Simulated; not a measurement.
# AlZnSiH₂SeF: geometry optimisation

The task: find the minimum of AlZnSiH₂SeF nearest to the start.

Computed with an electronic-structure code. Level: RKS r2SCAN-D4/def2-SVP.

## Step 1: The starting structure

7 atoms, charge 0, spin multiplicity 1.

Atoms are counted from 1 here; the program's logs count them from 0.

Bond lengths: F1–Al2 1.680 Å, Al2–Zn3 2.418 Å, Al2–Se5 2.402 Å, Zn3–Si4 2.392 Å, Si4–Se5 2.340 Å, Si4–H6 1.508 Å, Si4–H7 1.507 Å. Angles: F1–Al2–Zn3 156.4°, F1–Al2–Se5 120.5°, Zn3–Al2–Se5 83.1°, Al2–Zn3–Si4 95.0°, Zn3–Si4–Se5 85.0°, Zn3–Si4–H6 121.6°, Zn3–Si4–H7 122.0°, Se5–Si4–H6 107.5°, Se5–Si4–H7 107.4°, H6–Si4–H7 108.4°, Al2–Se5–Si4 96.8°.

As a file:

```mol
AlFH2SeSiZn
  3D, bonds by distance, orders not assigned

  7  7  0  0  0  0  0  0  0  0999 V2000
    0.4537   -3.1443    1.8215 F   0  0
    0.5961   -1.7485    0.8976 Al  0  0
    1.7186   -0.1048   -0.4759 Zn  0  0
   -0.2039    1.2942   -0.7398 Si  0  0
   -1.2963   -0.3055    0.5723 Se  0  0
   -0.3194    2.6185   -0.0289 H   0  0
   -0.9487    1.3905   -2.0468 H   0  0
  1  2  8  0
  2  3  8  0
  2  5  8  0
  3  4  8  0
  4  5  8  0
  4  6  8  0
  4  7  8  0
M  END
```

## Step 2: Relaxation

Input file input.yaml:

```yaml
crystal:
  periodic: [false, false, false]
  atoms:
    - { symbol: F, position_ang: [0.453721, -3.144349, 1.821465] }
    - { symbol: Al, position_ang: [0.596069, -1.748468, 0.897604] }
    - { symbol: Zn, position_ang: [1.718567, -0.104769, -0.47588] }
    - { symbol: Si, position_ang: [-0.203911, 1.294158, -0.739802] }
    - { symbol: Se, position_ang: [-1.296346, -0.305516, 0.572252] }
    - { symbol: H, position_ang: [-0.319432, 2.618474, -0.028871] }
    - { symbol: H, position_ang: [-0.948658, 1.390471, -2.046768] }
basis:
  gaussian: { orbitals: def2-SVP }
hamiltonian:
  xc: r2scan
  dispersion: d4
output:
  forces: true
relax:
  f_tol: 0.003
  max_steps: 120
```

Launch:

```sh
dft run input.yaml --threads 1 --pin off --max-ram 2560MiB --backend cpu --events-out ev --progress --plain --runs-dir out
```

Output (excerpt; [...] marks lines left out):

```text
Warning: RAYON_NUM_THREADS=1 ignored (pool sized by the plan → 1); use --threads N
[...]
Functional definition: r2SCAN
[...]
1357 factors; their error is unknown
[...]
mean field -130972.16426919 eV, -4813.1382607713 hartree, gradient 7.9e-6 eV, S^2 0.000000; 0 other end points of the search recorded, 0 dependent functions left out
[...]
reference -130972.16428313 eV, -4813.1382612836 hartree; 51, 51 occupied and 72, 72 virtual orbitals, 1357 factors
relax step   1: F+E_penalty+E_count = -130972.21461663 eV  Δ(F+E_penalty+E_count) = +0.000e0 eV  max|allowed force component| = 3.300e-1 eV/Å  Δτ_max = 0.0000 Å  (29 SCF iters, accepted)
[...]
relax step   6: F+E_penalty+E_count = -130972.22538973 eV  Δ(F+E_penalty+E_count) = -2.102e-5 eV  max|allowed force component| = 9.294e-4 eV/Å  Δτ_max = 0.0055 Å  (25 SCF iters, accepted)
[...]
relax step   7: F+E_penalty+E_count = -130972.22539204 eV  Δ(F+E_penalty+E_count) = -2.311e-6 eV  max|allowed force component| = 7.745e-4 eV/Å  Δτ_max = 0.0030 Å  (25 SCF iters, accepted)
1357 factors; their error is unknown
[...]
mean field -130972.17494708 eV, -4813.1386531765 hartree, gradient 8.9e-6 eV, S^2 0.000000; 1 other end points of the search recorded, 0 dependent functions left out
[...]
reference -130972.17496099 eV, -4813.1386536875 hartree; 51, 51 occupied and 72, 72 virtual orbitals, 1357 factors
Total energy: -130972.22540595 eV, -4813.1405075056 hartree
Atom 0 at     0.442018    -3.131946     1.800749 Å, force     0.000118     0.000421     0.000096 eV/Å
Atom 1 at     0.596941    -1.742820     0.893867 Å, force    -0.000697    -0.000464    -0.000296 eV/Å
Atom 2 at     1.700252    -0.100868    -0.464376 Å, force     0.000775     0.000005     0.000015 eV/Å
Atom 3 at    -0.198926     1.292741    -0.738379 Å, force    -0.000533     0.000349     0.000078 eV/Å
Atom 4 at    -1.272189    -0.302512     0.581552 Å, force     0.000206    -0.000273    -0.000037 eV/Å
Atom 5 at    -0.325385     2.609184    -0.040404 Å, force     0.000098     0.000143    -0.000192 eV/Å
Atom 6 at    -0.942700     1.376222    -2.033010 Å, force     0.000034    -0.000181     0.000336 eV/Å
Dipole moment:     0.634867     0.235133    -0.341999 e Å
```

Run time: 1.8 min. Hardware: 1 thread of Arm Neoverse V1, shared host; peak memory 0.21 GiB.

Relaxation path:

| step | energy from step 1 (eV) | largest force component (eV/Å) |
| --- | --- | --- |
| 1 | 0.0000 | 0.3300 |
| 2 | -0.0093 | 0.1921 |
| 3 | -0.0104 | 0.0515 |
| 4 | -0.0107 | 0.0129 |
| 5 | -0.0108 | 0.0049 |
| 6 | -0.0108 | 0.0009 |
| 7 | -0.0108 | 0.0008 |

Bond lengths before and after, largest changes first:

| bond | before (Å) | after (Å) | change (Å) |
| --- | --- | --- | --- |
| Al2–Se5 | 2.402 | 2.380 | -0.022 |
| Zn3–Si4 | 2.392 | 2.372 | -0.021 |
| Al2–Zn3 | 2.418 | 2.400 | -0.019 |
| F1–Al2 | 1.680 | 1.666 | -0.014 |
| Si4–H6 | 1.508 | 1.495 | -0.012 |
| Si4–H7 | 1.507 | 1.495 | -0.012 |
| Si4–Se5 | 2.340 | 2.332 | -0.007 |

## Step 3: Results

| quantity | value |
| --- | --- |
| energy gained | 0.0108 eV |
| root mean square move | 0.019 Å |
| dipole moment | 3.64 D |

In words: Bond lengths: F1–Al2 1.666 Å, Al2–Zn3 2.400 Å, Al2–Se5 2.380 Å, Zn3–Si4 2.372 Å, Si4–Se5 2.332 Å, Si4–H6 1.495 Å, Si4–H7 1.495 Å. Angles: F1–Al2–Zn3 157.1°, F1–Al2–Se5 120.2°, Zn3–Al2–Se5 82.7°, Al2–Zn3–Si4 95.7°, Zn3–Si4–Se5 84.3°, Zn3–Si4–H6 122.1°, Zn3–Si4–H7 122.1°, Se5–Si4–H6 107.4°, Se5–Si4–H7 107.4°, H6–Si4–H7 108.2°, Al2–Se5–Si4 97.3°. No frequencies were computed here.
